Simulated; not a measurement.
# C4H14AlN: relaxing the atoms and harmonic vibrations

The task, for C4H14AlN: 4 runs in a chain (relaxing the atoms and harmonic vibrations).

Method: DFT PBE+D4, Gaussian basis def2-SVP, and further levels as typed in the inputs.

## (1) The structure to begin with

Bond lengths (14 of 19 bonds, heavy atoms first): Al1–N6 2.096 Å, C5–N6 1.480 Å, N6–C7 1.478 Å, N6–C8 1.493 Å, C8–C9 1.521 Å, Al1–H2 1.601 Å, Al1–H3 1.604 Å, Al1–H4 1.604 Å, C5–H10 1.099 Å, C5–H11 1.104 Å, C5–H12 1.097 Å, C7–H13 1.098 Å, C7–H14 1.105 Å, C7–H15 1.096 Å. Angles (14 of 36 angles, heavy atoms first): Al1–N6–C5 106.5°, Al1–N6–C7 108.8°, Al1–N6–C8 112.0°, C5–N6–C7 109.5°, C5–N6–C8 108.3°, C7–N6–C8 111.7°, N6–C8–C9 115.4°, H2–Al1–N6 103.0°, H3–Al1–N6 99.3°, H4–Al1–N6 98.9°, N6–C5–H10 109.4°, N6–C5–H11 110.5°, N6–C5–H12 109.5°, N6–C7–H13 109.0°.

Coordinates:

```xyz
20

Al   -0.0425   -0.1638   -0.0455
H     1.0015    0.9629   -0.4970
H    -1.5965    0.1210   -0.3236
H     0.4633   -1.6798   -0.1765
C    -0.7428   -1.1956    2.5597
N    -0.0376   -0.0010    2.0445
C     1.3618   -0.0129    2.5188
C    -0.7698    1.2138    2.5117
C    -0.1950    2.5424    2.0447
H    -1.7674   -1.2126    2.1638
H    -0.7811   -1.1770    3.6632
H    -0.2229   -2.1017    2.2245
H     1.8444   -0.9414    2.1848
H     1.4021    0.0403    3.6215
H     1.9125    0.8328    2.0910
H    -1.8012    1.1087    2.1446
H    -0.8078    1.1819    3.6175
H     0.8079    2.7346    2.4539
H    -0.8534    3.3527    2.3925
H    -0.1344    2.5962    0.9486
```

## (2) Relaxing the atoms: C4H14AlN

The input, input.yaml:

```yaml
relax:
  f_tol: 0.001
  max_steps: 200
crystal:
  periodic: [false, false, false]
  atoms:
    - { symbol: Al, position_ang: [-0.04248, -0.16377, -0.045508] }
    - { symbol: H, position_ang: [1.001468, 0.96294, -0.497034] }
    - { symbol: H, position_ang: [-1.596532, 0.12097, -0.323554] }
    - { symbol: H, position_ang: [0.463283, -1.67984, -0.17648] }
    - { symbol: C, position_ang: [-0.742819, -1.195606, 2.559673] }
    - { symbol: "N", position_ang: [-0.037637, -0.000955, 2.044521] }
    - { symbol: C, position_ang: [1.361831, -0.012918, 2.518808] }
    - { symbol: C, position_ang: [-0.769794, 1.213763, 2.511699] }
    - { symbol: C, position_ang: [-0.194968, 2.542384, 2.044698] }
    - { symbol: H, position_ang: [-1.7674, -1.212601, 2.163755] }
    - { symbol: H, position_ang: [-0.781072, -1.177, 3.663216] }
    - { symbol: H, position_ang: [-0.222913, -2.101719, 2.224499] }
    - { symbol: H, position_ang: [1.844358, -0.941366, 2.184807] }
    - { symbol: H, position_ang: [1.402126, 0.040294, 3.621526] }
    - { symbol: H, position_ang: [1.912484, 0.832799, 2.090999] }
    - { symbol: H, position_ang: [-1.801154, 1.108737, 2.144639] }
    - { symbol: H, position_ang: [-0.807817, 1.181942, 3.617518] }
    - { symbol: H, position_ang: [0.807854, 2.734584, 2.453894] }
    - { symbol: H, position_ang: [-0.853402, 3.352676, 2.392523] }
    - { symbol: H, position_ang: [-0.134448, 2.59615, 0.94857] }
basis:
  gaussian: { orbitals: def2-SVP }
hamiltonian:
  xc: pbe
  dispersion: d4
```

Command:

```
> dft run input.yaml --threads 8 --pin off --max-ram 16384MiB --backend cpu --events-out ev --progress --plain --runs-dir out
```

What it wrote:

```text
Warning: RAYON_NUM_THREADS=8 ignored (pool sized by the plan → 8); use --threads N
The last accepted step is kept in <dir> (removed where the run ends without a failure and the disk answers)
Engine: dft, x86_64-unknown-linux-gnu
Functional definition: PBE
  parameter kappa = 0.804
  parameter beta = 0.06672455060314922
  exchange = pbe_x(kappa = kappa, mu = beta*pi^2/3)
  correlation = pbe_c(beta = beta)
1809 factors; their error is unknown
mean field evaluation 1: about -12432.6404 eV, gradient 6.8e1 eV
mean field evaluation 2: about -12419.1934 eV, gradient 9.8e1 eV
mean field evaluation 4: about -12444.7917 eV, gradient 7.7e0 eV
mean field evaluation 8: about -12444.9100 eV, gradient 1.3e-1 eV
mean field evaluation 16: about -12444.8163 eV, gradient 4.7e-4 eV
mean field -12444.81627068 eV, -457.3385625480 hartree, gradient 1.3e-5 eV, S^2 0.000000; 0 other end points of the search recorded, 0 dependent functions left out
the calculation of the forces begins
reference -12444.81631612 eV, -457.3385642180 hartree; 29, 29 occupied and 129, 129 virtual orbitals, 1809 factors
relax step   1: F+E_penalty+E_count = -12445.30545695 eV  Δ(F+E_penalty+E_count) = +0.000e0 eV  max|allowed force component| = 2.871e-1 eV/Å  Δτ_max = 0.0000 Å  (30 SCF iters, accepted)
these checks for a lower state are left out or cut short: starts, cluster_reference, orbital_swaps, neighbouring_geometries, increment
1809 factors; their error is unknown
mean field -12444.83437242 eV, -457.3392277748 hartree, gradient 8.7e-6 eV, S^2 0.000000; 0 other end points of the search recorded, 0 dependent functions left out
the calculation of the forces begins
reference -12444.83441790 eV, -457.3392294460 hartree; 29, 29 occupied and 129, 129 virtual orbitals, 1809 factors
relax step   2: F+E_penalty+E_count = -12445.32268530 eV  Δ(F+E_penalty+E_count) = -1.723e-2 eV  max|allowed force component| = 8.634e-2 eV/Å  Δτ_max = 0.0165 Å  (31 SCF iters, accepted)
these checks for a lower state are left out or cut short: starts, cluster_reference, orbital_swaps, neighbouring_geometries, increment
1809 factors; their error is unknown
mean field evaluation 32: about -12444.8364 eV, gradient 3.4e-3 eV
mean field -12444.83639897 eV, -457.3393022491 hartree, gradient 8.8e-6 eV, S^2 0.000000; 0 other end points of the search recorded, 0 dependent functions left out
the calculation of the forces begins
reference -12444.83644450 eV, -457.3393039224 hartree; 29, 29 occupied and 129, 129 virtual orbitals, 1809 factors
relax step   3: F+E_penalty+E_count = -12445.32400673 eV  Δ(F+E_penalty+E_count) = -1.321e-3 eV  max|allowed force component| = 2.082e-2 eV/Å  Δτ_max = 0.0087 Å  (32 SCF iters, accepted)
these checks for a lower state are left out or cut short: starts, cluster_reference, orbital_swaps, neighbouring_geometries, increment
1809 factors; their error is unknown
mean field -12444.83632012 eV, -457.3392993514 hartree, gradient 2.7e-5 eV, S^2 0.000000; 0 other end points of the search recorded, 0 dependent functions left out
the calculation of the forces begins
reference -12444.83636563 eV, -457.3393010238 hartree; 29, 29 occupied and 129, 129 virtual orbitals, 1809 factors
relax step   4: F+E_penalty+E_count = -12445.32404909 eV  Δ(F+E_penalty+E_count) = -4.236e-5 eV  max|allowed force component| = 6.555e-3 eV/Å  Δτ_max = 0.0052 Å  (22 SCF iters, accepted)
these checks for a lower state are left out or cut short: starts, cluster_reference, orbital_swaps, neighbouring_geometries, increment
1809 factors; their error is unknown
mean field -12444.83641193 eV, -457.3393027255 hartree, gradient 1.1e-5 eV, S^2 0.000000; 0 other end points of the search recorded, 0 dependent functions left out
the calculation of the forces begins
reference -12444.83645745 eV, -457.3393043981 hartree; 29, 29 occupied and 129, 129 virtual orbitals, 1809 factors
relax step   5: F+E_penalty+E_count = -12445.32406278 eV  Δ(F+E_penalty+E_count) = -1.369e-5 eV  max|allowed force component| = 2.910e-3 eV/Å  Δτ_max = 0.0017 Å  (22 SCF iters, accepted)
these checks for a lower state are left out or cut short: starts, cluster_reference, orbital_swaps, neighbouring_geometries, increment
1809 factors; their error is unknown
mean field -12444.83641669 eV, -457.3393029001 hartree, gradient 2.2e-5 eV, S^2 0.000000; 0 other end points of the search recorded, 0 dependent functions left out
the calculation of the forces begins
reference -12444.83646220 eV, -457.3393045728 hartree; 29, 29 occupied and 129, 129 virtual orbitals, 1809 factors
relax step   6: F+E_penalty+E_count = -12445.32406468 eV  Δ(F+E_penalty+E_count) = -1.893e-6 eV  max|allowed force component| = 2.776e-3 eV/Å  Δτ_max = 0.0029 Å  (22 SCF iters, accepted)
these checks for a lower state are left out or cut short: starts, cluster_reference, orbital_swaps, neighbouring_geometries, increment
1809 factors; their error is unknown
mean field -12444.83643420 eV, -457.3393035436 hartree, gradient 2.2e-5 eV, S^2 0.000000; 0 other end points of the search recorded, 0 dependent functions left out
the calculation of the forces begins
reference -12444.83647971 eV, -457.3393052163 hartree; 29, 29 occupied and 129, 129 virtual orbitals, 1809 factors
relax step   7: F+E_penalty+E_count = -12445.32406992 eV  Δ(F+E_penalty+E_count) = -5.247e-6 eV  max|allowed force component| = 1.998e-3 eV/Å  Δτ_max = 0.0031 Å  (22 SCF iters, accepted)
these checks for a lower state are left out or cut short: starts, cluster_reference, orbital_swaps, neighbouring_geometries, increment
1809 factors; their error is unknown
mean field evaluation 64: about -12444.8364 eV, gradient 1.2e-5 eV
mean field -12444.83643741 eV, -457.3393036616 hartree, gradient 1.2e-5 eV, S^2 0.000000; 0 other end points of the search recorded, 0 dependent functions left out
the calculation of the forces begins
reference -12444.83648293 eV, -457.3393053344 hartree; 29, 29 occupied and 129, 129 virtual orbitals, 1809 factors
relax step   8: F+E_penalty+E_count = -12445.32407366 eV  Δ(F+E_penalty+E_count) = -3.742e-6 eV  max|allowed force component| = 1.913e-3 eV/Å  Δτ_max = 0.0041 Å  (23 SCF iters, accepted)
these checks for a lower state are left out or cut short: starts, cluster_reference, orbital_swaps, neighbouring_geometries, increment
1809 factors; their error is unknown
mean field -12444.83643897 eV, -457.3393037189 hartree, gradient 2.0e-5 eV, S^2 0.000000; 0 other end points of the search recorded, 0 dependent functions left out
the calculation of the forces begins
reference -12444.83648449 eV, -457.3393053918 hartree; 29, 29 occupied and 129, 129 virtual orbitals, 1809 factors
relax step   9: F+E_penalty+E_count = -12445.32407507 eV  Δ(F+E_penalty+E_count) = -1.404e-6 eV  max|allowed force component| = 1.057e-3 eV/Å  Δτ_max = 0.0021 Å  (21 SCF iters, accepted)
these checks for a lower state are left out or cut short: starts, cluster_reference, orbital_swaps, neighbouring_geometries, increment
1809 factors; their error is unknown
mean field -12444.83645115 eV, -457.3393041668 hartree, gradient 1.5e-5 eV, S^2 0.000000; 0 other end points of the search recorded, 0 dependent functions left out
the calculation of the forces begins
reference -12444.83649668 eV, -457.3393058399 hartree; 29, 29 occupied and 129, 129 virtual orbitals, 1809 factors
relax step  10: F+E_penalty+E_count = -12445.32407575 eV  Δ(F+E_penalty+E_count) = -6.800e-7 eV  max|allowed force component| = 1.756e-3 eV/Å  Δτ_max = 0.0037 Å  (22 SCF iters, accepted)
these checks for a lower state are left out or cut short: starts, cluster_reference, orbital_swaps, neighbouring_geometries, increment
1809 factors; their error is unknown
mean field -12444.83643790 eV, -457.3393036798 hartree, gradient 8.6e-6 eV, S^2 0.000000; 0 other end points of the search recorded, 0 dependent functions left out
the calculation of the forces begins
reference -12444.83648343 eV, -457.3393053528 hartree; 29, 29 occupied and 129, 129 virtual orbitals, 1809 factors
relax step  11: F+E_penalty+E_count = -12445.32407551 eV  Δ(F+E_penalty+E_count) = +2.374e-7 eV  max|allowed force component| = 1.401e-3 eV/Å  Δτ_max = 0.0020 Å  (22 SCF iters, rejected (line search))
these checks for a lower state are left out or cut short: starts, cluster_reference, orbital_swaps, neighbouring_geometries, increment
1809 factors; their error is unknown
mean field -12444.83645492 eV, -457.3393043051 hartree, gradient 1.2e-5 eV, S^2 0.000000; 0 other end points of the search recorded, 0 dependent functions left out
the calculation of the forces begins
reference -12444.83650044 eV, -457.3393059782 hartree; 29, 29 occupied and 129, 129 virtual orbitals, 1809 factors
relax step  12: F+E_penalty+E_count = -12445.32407641 eV  Δ(F+E_penalty+E_count) = -6.604e-7 eV  max|allowed force component| = 8.303e-4 eV/Å  Δτ_max = 0.0008 Å  (21 SCF iters, accepted)
1809 factors; their error is unknown
mean field evaluation 96: about -12444.9280 eV, gradient 5.2e-1 eV
mean field -12444.83645492 eV, -457.3393043051 hartree, gradient 1.1e-5 eV, S^2 0.000000; 1 other end points of the search recorded, 0 dependent functions left out
the calculation of the forces begins
reference -12444.83650044 eV, -457.3393059782 hartree; 29, 29 occupied and 129, 129 virtual orbitals, 1809 factors
Total energy: -12445.32412194 eV, -457.3572257375 hartree
Atom 0 at    -0.044432    -0.163330    -0.050271 Å, force     0.000098     0.000770    -0.000830 eV/Å
Atom 1 at     0.999995     0.980462    -0.513039 Å, force     0.000190    -0.000108    -0.000031 eV/Å
Atom 2 at    -1.617368     0.112201    -0.320249 Å, force    -0.000039    -0.000233     0.000325 eV/Å
Atom 3 at     0.478363    -1.690441    -0.174846 Å, force    -0.000115     0.000097     0.000563 eV/Å
Atom 4 at    -0.745976    -1.197425     2.560695 Å, force    -0.000044     0.000199    -0.000055 eV/Å
Atom 5 at    -0.036750    -0.000702     2.050293 Å, force    -0.000021    -0.000645     0.000213 eV/Å
Atom 6 at     1.365874    -0.015483     2.522264 Å, force    -0.000044     0.000077    -0.000087 eV/Å
Atom 7 at    -0.769913     1.218380     2.516104 Å, force     0.000037     0.000532    -0.000361 eV/Å
Atom 8 at    -0.192702     2.545341     2.044341 Å, force    -0.000155    -0.000365    -0.000024 eV/Å
Atom 9 at    -1.778015    -1.209138     2.160443 Å, force     0.000063     0.000015     0.000082 eV/Å
Atom 10 at    -0.785505    -1.187045     3.673000 Å, force     0.000002    -0.000139    -0.000019 eV/Å
Atom 11 at    -0.225681    -2.109772     2.214997 Å, force    -0.000000    -0.000046     0.000057 eV/Å
Atom 12 at     1.852363    -0.946035     2.172633 Å, force     0.000039     0.000067     0.000053 eV/Å
Atom 13 at     1.412746     0.026200     3.633805 Å, force    -0.000044    -0.000020    -0.000062 eV/Å
Atom 14 at     1.918344     0.841546     2.097049 Å, force    -0.000007    -0.000089    -0.000042 eV/Å
Atom 15 at    -1.808253     1.108904     2.142606 Å, force     0.000001    -0.000003     0.000073 eV/Å
Atom 16 at    -0.814055     1.186562     3.630924 Å, force    -0.000011    -0.000124    -0.000023 eV/Å
Atom 17 at     0.811408     2.749130     2.465777 Å, force    -0.000006     0.000061    -0.000000 eV/Å
Atom 18 at    -0.861149     3.363914     2.376405 Å, force     0.000041     0.000006     0.000068 eV/Å
Atom 19 at    -0.118324     2.588198     0.939837 Å, force     0.000016    -0.000053     0.000102 eV/Å
Dipole moment:     0.003472     0.149919     1.086431 e Å
```

It took 25 s on 8 threads of Intel Xeon Platinum 8488C (Sapphire Rapids), shared host; peak memory 0.26 GiB.

Relaxation path:

```
step  energy from step 1 (eV)  largest force component (eV/Å)
   1                   0.0000                          0.2871
   2                  -0.0172                          0.0863
   3                  -0.0185                          0.0208
   4                  -0.0186                          0.0066
   5                  -0.0186                          0.0029
   6                  -0.0186                          0.0028
   7                  -0.0186                          0.0020
   8                  -0.0186                          0.0019
   9                  -0.0186                          0.0011
  10                  -0.0186                          0.0018
  11                  -0.0186                          0.0014
  12                  -0.0186                          0.0008
```

Step 1 is the start. Step 11 was tried and not accepted.

Before: Bond lengths (14 of 19 bonds, heavy atoms first): Al1–N6 2.096 Å, C5–N6 1.480 Å, N6–C7 1.478 Å, N6–C8 1.493 Å, C8–C9 1.521 Å, Al1–H2 1.601 Å, Al1–H3 1.604 Å, Al1–H4 1.604 Å, C5–H10 1.099 Å, C5–H11 1.104 Å, C5–H12 1.097 Å, C7–H13 1.098 Å, C7–H14 1.105 Å, C7–H15 1.096 Å. Angles (14 of 36 angles, heavy atoms first): Al1–N6–C5 106.5°, Al1–N6–C7 108.8°, Al1–N6–C8 112.0°, C5–N6–C7 109.5°, C5–N6–C8 108.3°, C7–N6–C8 111.7°, N6–C8–C9 115.4°, H2–Al1–N6 103.0°, H3–Al1–N6 99.3°, H4–Al1–N6 98.9°, N6–C5–H10 109.4°, N6–C5–H11 110.5°, N6–C5–H12 109.5°, N6–C7–H13 109.0°.

After: Bond lengths (14 of 19 bonds, heavy atoms first): Al1–N6 2.107 Å, C5–N6 1.482 Å, N6–C7 1.480 Å, N6–C8 1.497 Å, C8–C9 1.522 Å, Al1–H2 1.617 Å, Al1–H3 1.620 Å, Al1–H4 1.619 Å, C5–H10 1.107 Å, C5–H11 1.113 Å, C5–H12 1.106 Å, C7–H13 1.107 Å, C7–H14 1.113 Å, C7–H15 1.105 Å. Angles (14 of 36 angles, heavy atoms first): Al1–N6–C5 106.2°, Al1–N6–C7 108.7°, Al1–N6–C8 111.8°, C5–N6–C7 109.6°, C5–N6–C8 108.4°, C7–N6–C8 111.9°, N6–C8–C9 115.3°, H2–Al1–N6 103.2°, H3–Al1–N6 99.0°, H4–Al1–N6 98.5°, N6–C5–H10 109.3°, N6–C5–H11 110.7°, N6–C5–H12 109.5°, N6–C7–H13 108.9°.

## (3) Harmonic vibrations

It takes the final geometry of step 2.

The input, input.yaml:

```yaml
crystal:
  periodic: [false, false, false]
  atoms:
    - { symbol: Al, position_ang: [-0.0444322, -0.16333044, -0.05027106] }
    - { symbol: H, position_ang: [0.99999453, 0.98046207, -0.51303865] }
    - { symbol: H, position_ang: [-1.61736841, 0.11220085, -0.32024943] }
    - { symbol: H, position_ang: [0.47836332, -1.69044076, -0.17484648] }
    - { symbol: C, position_ang: [-0.74597618, -1.19742535, 2.56069544] }
    - { symbol: "N", position_ang: [-0.03674976, -0.00070211, 2.0502933] }
    - { symbol: C, position_ang: [1.36587365, -0.01548349, 2.52226373] }
    - { symbol: C, position_ang: [-0.76991333, 1.21837966, 2.51610387] }
    - { symbol: C, position_ang: [-0.19270249, 2.54534069, 2.04434144] }
    - { symbol: H, position_ang: [-1.77801483, -1.20913762, 2.16044347] }
    - { symbol: H, position_ang: [-0.78550535, -1.18704501, 3.67300041] }
    - { symbol: H, position_ang: [-0.22568096, -2.10977212, 2.21499728] }
    - { symbol: H, position_ang: [1.8523633, -0.94603545, 2.17263314] }
    - { symbol: H, position_ang: [1.41274581, 0.02619978, 3.63380512] }
    - { symbol: H, position_ang: [1.91834424, 0.84154553, 2.09704868] }
    - { symbol: H, position_ang: [-1.80825348, 1.10890419, 2.14260628] }
    - { symbol: H, position_ang: [-0.81405542, 1.18656247, 3.63092362] }
    - { symbol: H, position_ang: [0.8114084, 2.74912974, 2.46577659] }
    - { symbol: H, position_ang: [-0.86114895, 3.36391364, 2.37640549] }
    - { symbol: H, position_ang: [-0.11832388, 2.5881977, 0.93983676] }
basis:
  gaussian: { orbitals: def2-SVP }
hamiltonian:
  xc: pbe
  dispersion: d4
phonons: {}
```

Command:

```
> dft run input.yaml --threads 8 --pin off --max-ram 16384MiB --backend cpu --events-out ev --progress --plain --runs-dir out
```

What it wrote (excerpt; [...] marks lines left out):

```text
Warning: RAYON_NUM_THREADS=8 ignored (pool sized by the plan → 8); use --threads N
[...]
Functional definition: PBE
[...]
1809 factors; their error is unknown
[...]
mean field -12444.83644837 eV, -457.3393040644 hartree, gradient 1.4e-5 eV, S^2 0.000000; 0 other end points of the search recorded, 0 dependent functions left out
[...]
mean field -12444.83638469 eV, -457.3393017244 hartree, gradient 1.0e-6 eV, S^2 0.000000; 0 other end points of the search recorded, 0 dependent functions left out
[...]
mean field -12444.83638392 eV, -457.3393016959 hartree, gradient 9.5e-7 eV, S^2 0.000000; 0 other end points of the search recorded, 0 dependent functions left out
[...]
mean field -12444.83636073 eV, -457.3393008438 hartree, gradient 7.2e-7 eV, S^2 0.000000; 0 other end points of the search recorded, 0 dependent functions left out
[...]
mean field -12444.83642082 eV, -457.3393030521 hartree, gradient 1.1e-6 eV, S^2 0.000000; 0 other end points of the search recorded, 0 dependent functions left out
[...]
mean field -12444.83644613 eV, -457.3393039821 hartree, gradient 1.2e-6 eV, S^2 0.000000; 0 other end points of the search recorded, 0 dependent functions left out
[...]
mean field -12444.83643021 eV, -457.3393033969 hartree, gradient 1.3e-6 eV, S^2 0.000000; 0 other end points of the search recorded, 0 dependent functions left out
[...]
mean field -12444.83641682 eV, -457.3393029052 hartree, gradient 1.3e-6 eV, S^2 0.000000; 0 other end points of the search recorded, 0 dependent functions left out
[...]
mean field -12444.83642837 eV, -457.3393033294 hartree, gradient 2.9e-6 eV, S^2 0.000000; 0 other end points of the search recorded, 0 dependent functions left out
[...]
[...]
```

## (4) The output, continued: p-vib

Output, continued (excerpt; [...] marks lines left out):

```text
mean field -12444.83644142 eV, -457.3393038090 hartree, gradient 1.3e-6 eV, S^2 0.000000; 0 other end points of the search recorded, 0 dependent functions left out
[...]
mean field -12444.83642066 eV, -457.3393030461 hartree, gradient 2.2e-6 eV, S^2 0.000000; 0 other end points of the search recorded, 0 dependent functions left out
[...]
mean field -12444.83644600 eV, -457.3393039774 hartree, gradient 1.1e-6 eV, S^2 0.000000; 0 other end points of the search recorded, 0 dependent functions left out
[...]
mean field -12444.83636323 eV, -457.3393009355 hartree, gradient 7.8e-7 eV, S^2 0.000000; 0 other end points of the search recorded, 0 dependent functions left out
[...]
Atom 10 at    -0.785505    -1.187045     3.673000 Å, force     0.000003    -0.000136    -0.000020 eV/Å
Atom 11 at    -0.225681    -2.109772     2.214997 Å, force    -0.000002    -0.000045     0.000058 eV/Å
Atom 12 at     1.852363    -0.946035     2.172633 Å, force     0.000051     0.000072     0.000062 eV/Å
Atom 13 at     1.412746     0.026200     3.633805 Å, force    -0.000046    -0.000032    -0.000051 eV/Å
Atom 14 at     1.918344     0.841546     2.097049 Å, force    -0.000025    -0.000083    -0.000043 eV/Å
Atom 15 at    -1.808253     1.108904     2.142606 Å, force    -0.000004     0.000001     0.000086 eV/Å
Atom 16 at    -0.814055     1.186562     3.630924 Å, force     0.000005    -0.000136    -0.000037 eV/Å
Atom 17 at     0.811408     2.749130     2.465777 Å, force    -0.000010     0.000071    -0.000002 eV/Å
Atom 18 at    -0.861149     3.363914     2.376405 Å, force     0.000042     0.000006     0.000068 eV/Å
Atom 19 at    -0.118324     2.588198     0.939837 Å, force     0.000031    -0.000053     0.000143 eV/Å
Dipole moment:     0.003472     0.149920     1.086432 e Å
[...]
```

Run time: 2.2 min. Hardware: 8 threads of Intel Xeon Platinum 8488C (Sapphire Rapids), shared host; peak memory 0.25 GiB.

Harmonic frequencies from the force constants, with rigid motions projected out (i: imaginary):

| mode | cm⁻¹ |
| --- | --- |
| 1 | 73 |
| 2 | 144 |
| 3 | 181 |
| 4 | 208 |
| 5 | 222 |
| 6 | 263 |
| 7 | 274 |
| 8 | 281 |
| 9 | 302 |
| 10 | 405 |
| 11 | 445 |
| 12 | 488 |
| 13 | 521 |
| 14 | 534 |
| 15 | 736 |
| 16 | 738 |
| 17 | 761 |
| 18 | 781 |
| 19 | 799 |
| 20 | 936 |
| 21 | 1008 |
| 22 | 1030 |
| 23 | 1055 |
| 24 | 1077 |
| 25 | 1086 |
| 26 | 1179 |
| 27 | 1187 |
| 28 | 1222 |
| 29 | 1292 |
| 30 | 1333 |
| 31 | 1361 |
| 32 | 1369 |
| 33 | 1394 |
| 34 | 1402 |
| 35 | 1406 |
| 36 | 1416 |
| 37 | 1417 |
| 38 | 1424 |
| 39 | 1434 |
| 40 | 1436 |
| 41 | 1793 |
| 42 | 1796 |
| 43 | 1811 |
| 44 | 2929 |
| 45 | 2948 |
| 46 | 2952 |
| 47 | 2987 |
| 48 | 3032 |
| 49 | 3058 |
| 50 | 3063 |
| 51 | 3078 |
| 52 | 3084 |
| 53 | 3099 |
| 54 | 3106 |

[end of part 1 of 2]
